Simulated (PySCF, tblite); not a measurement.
# C5H8GeN2Si2: geometry, infrared bands and NMR shifts

What infrared bands and NMR shifts should C5H8GeN2Si2 (`C=[CH][Ge@@]1([C]#N)[SiH2][SiH2][C@H]1C#N`) show?

The runs use tblite 0.8.0 and PySCF 2.14.0, with density-fitted response routines of our own; the level of theory stands in each step. All values are computed, except where a source is named. Atoms count from 0, in the outputs and in this text.

## 1. The molecule as given

18 atoms, charge 0, multiplicity 1; geometry from: force field or distance geometry start.

Bonds of the start (Å): C0–C1 1.36, C1–Ge2 1.93, Ge2–C3 1.87, C3–N4 1.14, Ge2–Si5 2.30, Si5–Si6 2.22, Si6–C7 1.88, C7–C8 1.44, C8–N9 1.14, C7–Ge2 1.94, C0–H10 1.09, C0–H11 1.09, C1–H12 1.08, Si5–H13 1.46, Si5–H14 1.44, Si6–H15 1.46, Si6–H16 1.46, C7–H17 1.13.

## 2. Optimising the geometry with GFN2-xTB

What the job is given:

```
{"job": {"kind": "relax", "xc": "GFN2-xTB", "basis": "xTB"}, "charge": 0, "multiplicity": 1}
C      2.600600     1.257100     0.113000
C      1.280700     1.279300    -0.234100
Ge     0.436000    -0.444100    -0.405600
C      1.432700    -1.694900    -1.370400
N      2.045800    -2.463700    -1.940300
Si    -0.273900    -1.145300     1.663600
Si    -1.922100     0.164100     0.946300
C     -1.466400    -0.387800    -0.788400
C     -1.899800     0.606600    -1.732300
N     -2.242500     1.399600    -2.475900
H      3.137500     2.194300     0.233600
H      3.106500     0.305300     0.270500
H      0.743200     2.203900    -0.373600
H      0.445000    -0.576400     2.804400
H     -0.608300    -2.545100     1.739700
H     -3.258300    -0.299000     1.299900
H     -1.709800     1.592500     1.176800
H     -1.855700    -1.440100    -0.938900
```

Started as:

```
> OMP_NUM_THREADS=1 python probes_run.py task.json out
```

The driver reads the jobs from task.json and runs them one after another.

Log:

```text
step      E/eV     max force
  0    -702.43484    2.416
  1    -702.60339    3.799
  2    -702.71034    3.035
  3    -702.82354    1.511
  4    -702.90624    0.741
  5    -703.00515    0.878
  6    -703.03286    0.999
  7    -703.05362    1.716
  8    -703.08904    0.686
  9    -703.13088    0.555
 10    -703.15699    0.678
 11    -703.17288    0.403
 12    -703.18698    0.310
 13    -703.19871    0.555
 14    -703.20946    0.492
 15    -703.21864    0.336
 16    -703.22578    0.237
 17    -703.23096    0.259
 18    -703.23534    0.205
 19    -703.24025    0.277
 20    -703.24554    0.284
 21    -703.25015    0.249
 22    -703.25417    0.239
 23    -703.25875    0.270
 24    -703.26501    0.302
 25    -703.27257    0.279
 26    -703.27981    0.231
 27    -703.28615    0.263
 28    -703.29254    0.284
 29    -703.29952    0.260
 30    -703.30573    0.177
 31    -703.31000    0.146
 32    -703.31284    0.129
 33    -703.31531    0.119
 34    -703.31781    0.132
 35    -703.32011    0.382
 36    -703.32298    0.198
 37    -703.32698    0.221
 38    -703.33152    0.174
 39    -703.33486    0.164
 40    -703.33793    0.144
 41    -703.34009    0.132
 42    -703.34188    0.121
 43    -703.34341    0.113
 44    -703.34508    0.120
 45    -703.34704    0.151
 46    -703.34926    0.180
 47    -703.35126    0.160
 48    -703.35274    0.261
 49    -703.35393    0.085
 50    -703.35497    0.083
 51    -703.35594    0.125
 52    -703.35683    0.129
 53    -703.35780    0.089
 54    -703.35885    0.077
 55    -703.35999    0.089
 56    -703.36117    0.099
 57    -703.36229    0.112
 58    -703.36329    0.084
 59    -703.36412    0.070
 60    -703.36495    0.070
 61    -703.36588    0.064
 62    -703.36698    0.084
 63    -703.36817    0.088
 64    -703.36944    0.101
 65    -703.37085    0.098
 66    -703.37258    0.105
 67    -703.37445    0.131
 68    -703.37625    0.113
 69    -703.37780    0.146
 70    -703.37938    0.116
 71    -703.38121    0.143
 72    -703.38351    0.117
 73    -703.38562    0.153
 74    -703.38741    0.296
 75    -703.38895    0.132
 76    -703.39055    0.108
 77    -703.39156    0.179
 78    -703.39237    0.088
 79    -703.39316    0.083
 80    -703.39431    0.130
 81    -703.39519    0.094
 82    -703.39658    0.102
 83    -703.39750    0.102
 84    -703.39807    0.112
 85    -703.39856    0.114
 86    -703.39929    0.098
 87    -703.40034    0.079
 88    -703.40155    0.073
 89    -703.40283    0.259
 90    -703.40400    0.105
 91    -703.40539    0.087
 92    -703.40695    0.097
 93    -703.40823    0.089
 94    -703.40941    0.175
 95    -703.41102    0.139
 96    -703.41231    0.199
 97    -703.41354    0.107
 98    -703.41458    0.130
 99    -703.41536    0.078
100    -703.41616    0.058
101    -703.41699    0.233
102    -703.41789    0.348
103    -703.41892    0.162
104    -703.41974    0.083
105    -703.42029    0.072
106    -703.42134    0.074
107    -703.42213    0.058
108    -703.42283    0.084
109    -703.42340    0.079
110    -703.42393    0.097
111    -703.42452    0.080
112    -703.42511    0.066
113    -703.42562    0.049
114    -703.42587    0.073
115    -703.42634    0.109
116    -703.42678    0.118
117    -703.42740    0.096
118    -703.42809    0.083
119    -703.42871    0.075
120    -703.42910    0.058
121    -703.42945    0.085
122    -703.42982    0.059
123    -703.43042    0.054
124    -703.43096    0.097
125    -703.43145    0.044
126    -703.43175    0.123
127    -703.43199    0.050
128    -703.43230    0.080
129    -703.43269    0.072
130    -703.43326    0.056
131    -703.43380    0.052
132    -703.43433    0.074
133    -703.43490    0.099
134    -703.43551    0.080
135    -703.43603    0.055
136    -703.43638    0.062
137    -703.43666    0.084
138    -703.43695    0.096
139    -703.43723    0.073
140    -703.43768    0.045
141    -703.43825    0.053
142    -703.43887    0.093
143    -703.43965    0.123
144    -703.44050    0.123
145    -703.44141    0.099
146    -703.44255    0.084
147    -703.44407    0.109
148    -703.44502    0.148
149    -703.44675    0.085
150    -703.44753    0.057
151    -703.44810    0.066
152    -703.44835    0.050
153    -703.44870    0.034
154    -703.44896    0.036
155    -703.44913    0.033
156    -703.44943    0.038
157    -703.44994    0.054
158    -703.45044    0.062
159    -703.45113    0.070
160    -703.45195    0.069
161    -703.45279    0.063
162    -703.45318    0.094
163    -703.45370    0.052
164    -703.45391    0.041
165    -703.45420    0.039
166    -703.45452    0.042
167    -703.45520    0.059
168    -703.45590    0.060
169    -703.45665    0.075
170    -703.45721    0.078
171    -703.45786    0.104
172    -703.45868    0.109
173    -703.45969    0.095
174    -703.46060    0.137
175    -703.46150    0.107
176    -703.46229    0.093
177    -703.46333    0.075
178    -703.46455    0.050
179    -703.46537    0.073
180    -703.46585    0.152
181    -703.46616    0.051
182    -703.46654    0.055
183    -703.46708    0.056
184    -703.46752    0.046
185    -703.46801    0.062
186    -703.46849    0.045
187    -703.46896    0.082
188    -703.46939    0.070
189    -703.46972    0.100
190    -703.47018    0.077
191    -703.47075    0.061
192    -703.47150    0.045
193    -703.47185    0.040
194    -703.47233    0.044
195    -703.47284    0.041
196    -703.47336    0.059
197    -703.47366    0.066
198    -703.47396    0.049
199    -703.47412    0.040
200    -703.47424    0.035
201    -703.47434    0.033
202    -703.47446    0.026
203    -703.47452    0.025
204    -703.47458    0.018
205    -703.47465    0.017
206    -703.47473    0.022
207    -703.47483    0.026
208    -703.47496    0.032
209    -703.47512    0.035
210    -703.47531    0.030
211    -703.47551    0.032
212    -703.47568    0.031
213    -703.47580    0.024
214    -703.47589    0.023
215    -703.47600    0.030
216    -703.47612    0.031
217    -703.47620    0.029
218    -703.47627    0.026
219    -703.47633    0.019
220    -703.47640    0.026
221    -703.47645    0.026
222    -703.47650    0.025
223    -703.47653    0.023
224    -703.47656    0.016
225    -703.47657    0.010
226    -703.47659    0.010
227    -703.47660    0.010
228    -703.47661    0.009
```

Step by step: (not every step is listed)

```csv
step,energy from step 0 (eV),largest force (eV/Å)
0,0.0000,2.4162
1,-0.1685,3.7990
2,-0.2755,3.0346
3,-0.3887,1.5110
4,-0.4714,0.7411
5,-0.5703,0.8785
6,-0.5980,0.9988
7,-0.6188,1.7162
8,-0.6542,0.6862
29,-0.8647,0.2597
50,-0.9201,0.0834
71,-0.9464,0.1434
92,-0.9721,0.0971
113,-0.9908,0.0486
134,-1.0007,0.0801
155,-1.0143,0.0332
176,-1.0275,0.0928
197,-1.0388,0.0658
218,-1.0414,0.0258
223,-1.0417,0.0233
224,-1.0417,0.0160
225,-1.0417,0.0102
226,-1.0417,0.0105
227,-1.0418,0.0105
228,-1.0418,0.0095
```

Close pairs (by a distance rule), those that changed most:

```csv
bond,before (Å),after (Å),change (Å)
Ge2–Si6,2.785,3.097,+0.311
Ge2–C7,1.941,2.076,+0.135
Si5–Si6,2.224,2.350,+0.126
Ge2–Si5,2.297,2.417,+0.120
Ge2–C3,1.868,1.939,+0.071
Si6–C7,1.877,1.938,+0.061
C1–Ge2,1.927,1.975,+0.048
C0–C1,1.365,1.323,-0.042
```

The end geometry stands in the next job.

## 3. Harmonic vibrations with GFN2-xTB

What the job is given:

```
{"job": {"kind": "ir", "xc": "GFN2-xTB", "basis": "xTB"}, "charge": 0, "multiplicity": 1}
C      2.947184     1.031944    -0.953589
C      1.785159     1.225791    -0.352535
Ge     0.555710    -0.224232     0.183234
C      1.218052    -1.780349    -0.764231
N      1.587208    -2.728716    -1.292803
Si    -0.702713    -0.808237     2.162375
Si    -2.465843    -0.750586     0.609419
C     -1.297705     0.056976    -0.709266
C     -1.525752     1.449518    -0.790060
N     -1.679251     2.587759    -0.783150
H      3.589031     1.851141    -1.242998
H      3.305159     0.040364    -1.188224
H      1.447293     2.228752    -0.125809
H     -0.594646     0.236390     3.183802
H     -0.253736    -2.061855     2.772577
H     -2.906561    -2.053767     0.099686
H     -3.636932     0.083383     0.885767
H     -1.380418    -0.377958    -1.705852
```

Log:

```text
mode    cm-1     km/mol
  1      26.5      4.91
  2      44.8      1.05
  3      58.1      7.18
  4      64.9      3.94
  5      78.9      1.38
  6      99.6      9.41
  7     122.1      0.91
  8     160.0      6.05
  9     219.9      1.89
 10     262.1      2.25
 11     282.6     11.44
 12     296.3     13.55
 13     314.6      6.82
 14     348.1     23.98
 15     373.8      6.46
 16     393.2      1.58
 17     410.7     10.41
 18     440.2     26.81
 19     446.9      8.05
 20     451.5     18.65
 21     469.1     43.12
 22     516.5     28.45
 23     520.8     66.16
 24     538.4     76.57
 25     569.4    260.12
 26     650.3    290.06
 27     691.1    134.81
 28     759.1    260.98
 29     778.1    163.76
 30     909.2     15.59
 31     934.9     40.54
 32     985.5      7.25
 33    1016.6     18.00
 34    1045.7     23.99
 35    1139.4     67.31
 36    1230.5     13.42
 37    1397.0      2.08
 38    1642.7      0.80
 39    2213.4     33.75
 40    2226.2    156.63
 41    2231.7    430.34
 42    2247.8    413.01
 43    2314.1     98.08
 44    2359.7    383.96
 45    2950.8     11.05
 46    3030.0     21.29
 47    3060.0     23.33
 48    3083.8     34.54
```

The strongest bands and the atoms that carry them (share of the mass-weighted mode):

```csv
cm⁻¹,km/mol,atoms
569,260.1,"C7 32 %, H13 15 %, H14 15 %, C8 12 %"
650,290.1,"H16 32 %, H15 31 %, C7 13 %"
759,261.0,"H15 31 %, H16 29 %, H13 17 %, H14 16 %"
778,163.8,"H13 30 %, H14 30 %, H15 17 %, H16 16 %"
2226,156.6,"H14 70 %, H13 26 %"
2232,430.3,"H13 47 %, H15 26 %, H14 15 %"
2248,413.0,H16 85 %
2360,384.0,"C8 60 %, N9 39 %"
```

## 4. Nuclear shieldings: PBE0/pcSseg-1

Settings changed since step 3:

```diff
@@ -1,2 +1,2 @@
-{"job": {"kind": "ir", "xc": "GFN2-xTB", "basis": "xTB"}, "charge": 0, "multiplicity": 1}
+{"job": {"kind": "nmr", "xc": "PBE0", "basis": "pcSseg-1"}, "charge": 0, "multiplicity": 1}
 C      2.947184     1.031944    -0.953589
```

Method: GIAO PBE0/pcSseg-1 NMR shielding, non-relativistic, gas phase.

Log:

```text
coarse grid: 76160 points
cycle   1  E = -2959.4931014589  dE =  4.377e-01  |g| = 1.064e+00  |ddm| = 4.331e+00
cycle   2  E = -2959.1369007266  dE =  3.562e-01  |g| = 1.633e+00  |ddm| = 1.987e+00
cycle   3  E = -2959.5911660963  dE = -4.543e-01  |g| = 4.824e-01  |ddm| = 1.555e+00
cycle   4  E = -2959.6398423960  dE = -4.868e-02  |g| = 9.429e-02  |ddm| = 3.682e-01
cycle   5  E = -2959.6413805945  dE = -1.538e-03  |g| = 1.845e-02  |ddm| = 8.519e-02
cycle   6  E = -2959.6414536020  dE = -7.301e-05  |g| = 9.574e-03  |ddm| = 2.582e-02
cycle   7  E = -2959.6414696969  dE = -1.609e-05  |g| = 3.689e-03  |ddm| = 8.398e-03
cycle   8  E = -2959.6414729609  dE = -3.264e-06  |g| = 4.226e-04  |ddm| = 3.682e-03
final grid: 157896 points
cycle   9  E = -2959.6414638463  dE =  1.107e-08  |g| = 7.075e-04  |ddm| = 2.772e-03
cycle  10  E = -2959.6414634645  dE =  3.818e-07  |g| = 1.498e-03  |ddm| = 1.503e-03
cycle  11  E = -2959.6414639541  dE = -4.897e-07  |g| = 1.895e-04  |ddm| = 9.782e-04
cycle  12  E = -2959.6414639626  dE = -8.459e-09  |g| = 3.323e-05  |ddm| = 1.974e-04
cycle  13  E = -2959.6414639629  dE = -2.615e-10  |g| = 8.073e-06  |ddm| = 2.910e-05
converged SCF energy = -2959.6414639629

GIAO shielding tensors (ppm)
atom      isotropic    diamagn.    paramagn.     s11        s22        s33       span
  0 C       41.955     254.848    -212.893    -79.975     39.505    166.336    246.312
  1 C       47.289     260.368    -213.079    -63.165     43.591    161.441    224.606
  2 Ge    1445.081    2758.210   -1313.129   1360.347   1415.878   1559.018    198.671
  3 C       63.265     265.863    -202.598    -53.464    -48.579    291.838    345.302
  4 N     -102.077     339.793    -441.869   -305.536   -287.471    286.776    592.312
  5 Si     403.251     879.853    -476.602    317.325    411.068    481.360    164.035
  6 Si     399.775     879.242    -479.467    351.437    391.502    456.385    104.948
  7 C      174.925     258.746     -83.822    156.046    177.079    191.649     35.603
  8 C       62.491     261.263    -198.772    -60.457    -44.992    292.923    353.381
  9 N      -33.493     341.700    -375.193   -204.222   -162.235    265.978    470.200
 10 H       24.820      27.982      -3.162     21.850     23.900     28.710      6.860
 11 H       25.113      31.698      -6.585     21.492     23.365     30.482      8.990
 12 H       24.850      33.196      -8.346     22.664     23.315     28.570      5.906
 13 H       26.722      28.381      -1.659     23.454     24.593     32.120      8.666
 14 H       26.830      28.145      -1.314     23.013     24.626     32.853      9.840
 15 H       26.706      28.479      -1.773     23.719     24.318     32.083      8.364
 16 H       26.890      27.744      -0.854     23.241     24.771     32.659      9.418
 17 H       29.347      31.715      -2.367     25.241     27.168     35.633     10.392
```

It took 2.4 min on 1 thread of Arm Neoverse N1, shared host; peak memory 1.1 GiB.

The references, computed at this level on geometries of the same kind, shield at (ppm): ¹H TMS 31.72, ¹³C TMS 186.9, ²⁹Si TMS 349.2, ¹⁵N NH3 267.7, ⁷³Ge GeMe4 1331. Their shielding less the atom's gives the shift. The references are single molecules in the gas phase, so shifts against H2O, NH3, PH3, H3PO4 or CFCl3 are not on the usual liquid scales and can be off by tens of ppm.

```csv
atoms,environment,σ (ppm),δ (ppm)
C0,terminal =CH2 carbon,42.0,145.0
C1,alkene CH,47.3,139.6
C8,nitrile carbon,62.5,124.4
C3,nitrile carbon,63.3,123.7
C7,"sp3 CH bonded to Ge and Si, α to a nitrile",174.9,12.0
H10,hydrogen on a terminal =CH2 carbon,24.82,6.90
H12,hydrogen on an alkene CH,24.85,6.87
H11,hydrogen on a terminal =CH2 carbon,25.11,6.60
H15,"hydrogen on a silicon bonded to C, Si, in a 4-membered ring",26.71,5.01
H13,"hydrogen on a silicon bonded to Ge, Si, in a 4-membered ring",26.72,4.99
H14,"hydrogen on a silicon bonded to Ge, Si, in a 4-membered ring",26.83,4.89
H16,"hydrogen on a silicon bonded to C, Si, in a 4-membered ring",26.89,4.83
H17,"hydrogen on an sp3 CH bonded to Ge and Si, α to a nitrile",29.35,2.37
Ge2,"germanium bonded to 3 C, Si, in a 4-membered ring",1445,-114
N4,nitrile nitrogen,-102.1,369.8
N9,nitrile nitrogen,-33.5,301.2
Si6,"silicon bonded to C, Si, 2 H, in a 4-membered ring",399.8,-50.6
Si5,"silicon bonded to Ge, Si, 2 H, in a 4-membered ring",403.3,-54.1
```

The run also stored atomic charges by several schemes (e):

```csv
atoms,Mulliken,IAO,Hirshfeld,ESP fit
C0,-0.10,-0.26,-0.07,-0.35
C1,-0.50,-0.36,-0.12,-0.24
Ge2,0.61,0.64,0.35,0.25
C3,-0.20,-0.13,-0.04,0.22
N4,-0.23,-0.20,-0.21,-0.41
Si5,0.26,0.19,0.19,0.12
Si6,0.45,0.51,0.28,0.30
C7,-0.76,-0.63,-0.17,-0.42
C8,0.13,0.13,0.06,0.42
N9,-0.26,-0.29,-0.25,-0.51
```

Mayer bond orders: C0–C1 1.95, C1–Ge2 0.93, Ge2–C3 0.75, C3–N4 2.95, Ge2–Si5 0.81, Si5–Si6 0.87, Si6–C7 0.79, C7–C8 1.02, C8–N9 3.01, C7–Ge2 0.80.

Ring of atoms Ge2, Si5, Si6, C7: NICS(0) 0.4, NICS(1) -0.9, NICS(1)zz 5.8 ppm (means of both faces).

Orbitals, density, ELF and potential are computed afterwards from the orbital file.

Frontier orbitals at PBE0/pcSseg-1, with the share of their density that lies nearest to each atom:

```csv
orbital,energy (eV),lies on
HOMO,-8.04,C7 19 %; N9 17 %; Ge2 13 %
LUMO,-1.81,"Ge2 20 %; Si5 13 %; C0, C1 about 10 % each"
```

ELF in a plane through or near 6 of the atoms.

Values, 10 rows by 14 columns:
```
0.00 0.00 0.00 0.00 0.00 0.00 0.00 0.00 0.00 0.00 0.00 0.00 0.00 0.00
0.00 0.00 0.00 0.00 0.00 0.00 0.07 0.66 0.49 0.01 0.00 0.00 0.00 0.00
0.00 0.00 0.00 0.00 0.00 0.00 0.50 0.51 0.76 0.19 0.00 0.00 0.00 0.00
0.00 0.00 0.02 0.02 0.07 0.09 0.08 0.72 0.65 0.03 0.88 0.93 0.01 0.00
0.00 0.01 0.98 0.86 0.79 0.62 0.19 0.42 0.48 0.31 1.00 1.00 0.06 0.00
0.00 0.00 0.09 0.87 0.52 0.40 0.50 0.22 0.16 0.14 0.12 0.12 0.00 0.00
0.00 0.00 0.05 0.97 0.18 0.17 0.66 0.31 0.17 0.36 0.22 0.02 0.00 0.00
0.00 0.00 0.00 0.00 0.01 0.22 0.36 0.04 0.02 0.03 0.01 0.00 0.00 0.00
0.00 0.00 0.00 0.00 0.00 0.00 0.01 0.00 0.00 0.00 0.00 0.00 0.00 0.00
0.00 0.00 0.00 0.00 0.00 0.00 0.00 0.00 0.00 0.00 0.00 0.00 0.00 0.00
```
The map spans 13.5 Å across and 11.5 Å up, centred on the molecule. Atoms in the plane (x, y in Å): C0 (-3.3, 0.1), Ge2 (-0.4, -0.5), Si6 (2.6, 0.1), N9 (0.6, 3.1), H11 (-3.4, -0.8), H16 (3.6, 1.2).

On the surface of density 0.002 e/bohr³ the electrostatic potential runs from -1.73 V near N9 to 1.75 V near Si5.

## 5. Results

| quantity | value |
| --- | --- |
| strongest single infrared mode (GFN2-xTB) | 2232 cm⁻¹, 430 km/mol |
| zero-point energy (GFN2-xTB) | 66.3 kcal/mol |
| ¹³C shifts against TMS (PBE0/pcSseg-1) | 145.0, 139.6, 124.4, 123.7, 12.0 ppm |
| ¹H shifts against TMS (PBE0/pcSseg-1) | 6.90, 6.87, 6.60, 5.01, 4.99, 4.89, 4.83, 2.37 ppm |
| ⁷³Ge shifts against GeMe4 (PBE0/pcSseg-1) | -114 ppm |
| ¹⁵N shifts against NH3 (PBE0/pcSseg-1) | 369.8, 301.2 ppm |
| ²⁹Si shifts against TMS (PBE0/pcSseg-1) | -50.6, -54.1 ppm |
| surface potential, least and greatest | -1.73 V and 1.75 V |

What this shows: The optimisation took 228 steps and gained 1.042 eV; among the close pairs (by a distance rule), Ge2–Si6 changed most, from 2.785 to 3.097 Å. No mode is imaginary among the 48: a minimum at this level. The strongest single mode, at 2232 cm⁻¹, moves mainly H13 and H15. Unscaled tight-binding wavenumbers are off by several per cent, some by more. Its intensities can rank the bands wrongly. C0 (terminal =CH2 carbon) lies farthest downfield among carbon, at 145.0 ppm; as expected for a trigonal carbon in a double bond. At PBE0/pcSseg-1: The widest tensor belongs to N4: span 592 ppm, with a paramagnetic part of -442 ppm. By nearest atom (PBE0/pcSseg-1), the HOMO sits on C7 19 %; N9 17 % and the LUMO on Ge2 20 %; Si5 13 %. Spin-orbit coupling is left out, which matters for shieldings and couplings at and beside the heavy atoms.
